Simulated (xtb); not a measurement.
**C2H10BNO (SMILES CCO[BH2-][NH3+]) at GFN2-xTB**

Wanted: a geometry optimisation of C2H10BNO. 

Program for the calculation: xtb 6.7.1.

7 further runs of the same task are left out: 7 set aside as unsound or not needed.

## (1) The system as given

The species is C2H10BNO (15 atoms), meant as a singlet with charge 0. SMILES: `CCO[BH2-][NH3+]`. Geometry: relaxed at GFN2-xTB. This is one conformer, not always the lowest. The run starts from this shape.

Bond lengths: C1–C2 1.525 Å, C2–O3 1.392 Å, O3–B4 1.466 Å, B4–N5 1.647 Å, C1–H6 1.087 Å, C1–H7 1.087 Å, C1–H8 1.087 Å, C2–H9 1.104 Å, C2–H10 1.104 Å, B4–H11 1.201 Å, B4–H12 1.201 Å, N5–H13 1.014 Å, N5–H14 1.014 Å, N5–H15 1.013 Å. Some angles: C1–C2–O3 109.9°, C2–O3–B4 116.4°, O3–B4–N5 99.0°, C1–C2–H9 109.7°, C1–C2–H10 109.7°, O3–C2–H9 110.3°, O3–C2–H10 110.3°, C2–C1–H6 110.1°, C2–C1–H7 109.9°, C2–C1–H8 109.9°.

## (2) A structure relaxation at GFN2-xTB

Contents of xtb.inp:

```
$chrg 0
$spin 0
$end
```

Contents of struc.xyz:

```xyz
15

C      0.04527000     2.04741000     1.26848000
C      0.47097000     0.59901000     1.04983000
O     -0.11339000     0.10397000    -0.11271000
B      0.19776000    -1.28664000    -0.45728000
N     -0.68125000    -1.41225000    -1.84424000
H      0.49858000     2.43773000     2.17604000
H      0.35634000     2.65705000     0.42364000
H     -1.03681000     2.10650000     1.35627000
H      0.17155000    -0.01233000     1.91947000
H      1.57158000     0.54096000     0.98019000
H      1.34577000    -1.47624000    -0.75303000
H     -0.24584000    -2.09548000     0.31113000
H     -0.32805000    -0.69120000    -2.46333000
H     -1.63596000    -1.18888000    -1.58628000
H     -0.61653000    -2.32961000    -2.26818000
```

Run with:

```
xtb struc.xyz --input xtb.inp -o vtight > struc.out
```

Output:

```text
* xtb version 6.7.1
[...]
          :  # basis functions                  30          :
[...]
          :  # electrons                        32          :
[...]
          :  Hamiltonian                  GFN2-xTB          :
[...]
          :  net charge                          0          :
          :  unpaired electrons                  0          :
[...]
   *** convergence criteria satisfied after 12 iterations ***
[...]
   *** GEOMETRY OPTIMIZATION CONVERGED AFTER 3 ITERATIONS ***
[...]
   *** convergence criteria satisfied after 3 iterations ***
[...]
         ::                     SUMMARY                     ::
         :::::::::::::::::::::::::::::::::::::::::::::::::::::
         :: total energy             -17.617616220596 Eh    ::
         :: gradient norm              0.000056795950 Eh/a0 ::
         :: HOMO-LUMO gap              8.300859412951 eV    ::
         ::.................................................::
         :: SCC energy               -17.803731857220 Eh    ::
         :: -> isotropic ES            0.078489286662 Eh    ::
         :: -> anisotropic ES          0.007816754567 Eh    ::
         :: -> anisotropic XC          0.004003147974 Eh    ::
         :: -> dispersion             -0.007313287689 Eh    ::
         :: repulsion energy           0.186115636624 Eh    ::
         :: add. restraining           0.000000000000 Eh    ::
         :: total charge               0.000000000000 e     ::
         :::::::::::::::::::::::::::::::::::::::::::::::::::::
[...]
        16        2.0000           -0.3354195              -9.1272 (HOMO)
        17                         -0.0303686              -0.8264 (LUMO)
[...]
     #   Z          covCN         q      C6AA      α(0)
     1   6 C        3.750    -0.107    22.606     6.781
     2   6 C        3.688     0.106    19.022     6.243
     3   8 O        1.632    -0.459    22.034     6.336
     4   5 B        3.456     0.293    16.982     6.860
     5   7 N        3.388    -0.247    26.423     7.635
     6   1 H        0.925     0.028     2.608     2.526
     7   1 H        0.925     0.040     2.451     2.448
     8   1 H        0.925     0.040     2.451     2.448
     9   1 H        0.923    -0.003     3.113     2.759
    10   1 H        0.923    -0.003     3.114     2.760
    11   1 H        0.926    -0.171     8.868     4.657
    12   1 H        0.926    -0.171     8.871     4.658
    13   1 H        0.860     0.223     0.995     1.563
    14   1 H        0.860     0.223     0.994     1.562
[...]
molecular dipole:
                 x           y           z       tot (Debye)
 q only:       -0.850      -0.503      -1.563
   full:       -1.008      -0.436      -1.759       5.271
molecular quadrupole (traceless):
[...]
          | TOTAL ENERGY              -17.617616220596 Eh   |
          | GRADIENT NORM               0.000056795950 Eh/α |
          | HOMO-LUMO GAP               8.300859412951 eV   |
           -------------------------------------------------
[...]
```

Standard error:

```text
normal termination of xtb
```

It took 0.08 s on 1 thread of Intel Xeon at 2.70GHz, shared host.

Step by step:

```tsv
step	energy from the first frame kept (eV)
0	0.0000
1	0.0000
2	0.0000
```

After the run. Bond lengths: C1–C2 1.525 Å, C2–O3 1.392 Å, O3–B4 1.466 Å, B4–N5 1.647 Å, C1–H6 1.087 Å, C1–H7 1.087 Å, C1–H8 1.087 Å, C2–H9 1.104 Å, C2–H10 1.104 Å, B4–H11 1.201 Å, B4–H12 1.201 Å, N5–H13 1.014 Å, N5–H14 1.014 Å, N5–H15 1.013 Å. Some angles: C1–C2–O3 109.9°, C2–O3–B4 116.4°, O3–B4–N5 99.0°, C1–C2–H9 109.7°, C1–C2–H10 109.7°, O3–C2–H9 110.3°, O3–C2–H10 110.3°, C2–C1–H6 110.1°, C2–C1–H7 110.0°, C2–C1–H8 109.9°.

## (3) Summary of results

At GFN2-xTB:

| quantity | value |
| --- | --- |
| total energy at the end | -17.61762 Eh |
| dipole moment | 5.27 D |
| HOMO energy | -9.13 eV |
| LUMO energy | -0.83 eV |
| HOMO–LUMO gap | 8.30 eV |
| dispersion energy | -19.20 kJ/mol |
| mean polarisability (D4 model) | 60.9 bohr³ |

At the final geometry: Bond lengths: C1–C2 1.525 Å, C2–O3 1.392 Å, O3–B4 1.466 Å, B4–N5 1.647 Å, C1–H6 1.087 Å, C1–H7 1.087 Å, C1–H8 1.087 Å, C2–H9 1.104 Å, C2–H10 1.104 Å, B4–H11 1.201 Å, B4–H12 1.201 Å, N5–H13 1.014 Å, N5–H14 1.014 Å, N5–H15 1.013 Å. Some angles: C1–C2–O3 109.9°, C2–O3–B4 116.4°, O3–B4–N5 99.0°, C1–C2–H9 109.7°, C1–C2–H10 109.7°, O3–C2–H9 110.3°, O3–C2–H10 110.3°, C2–C1–H6 110.1°, C2–C1–H7 110.0°, C2–C1–H8 109.9°. The optimisation took 3 steps and changed the energy by -0.000 eV.
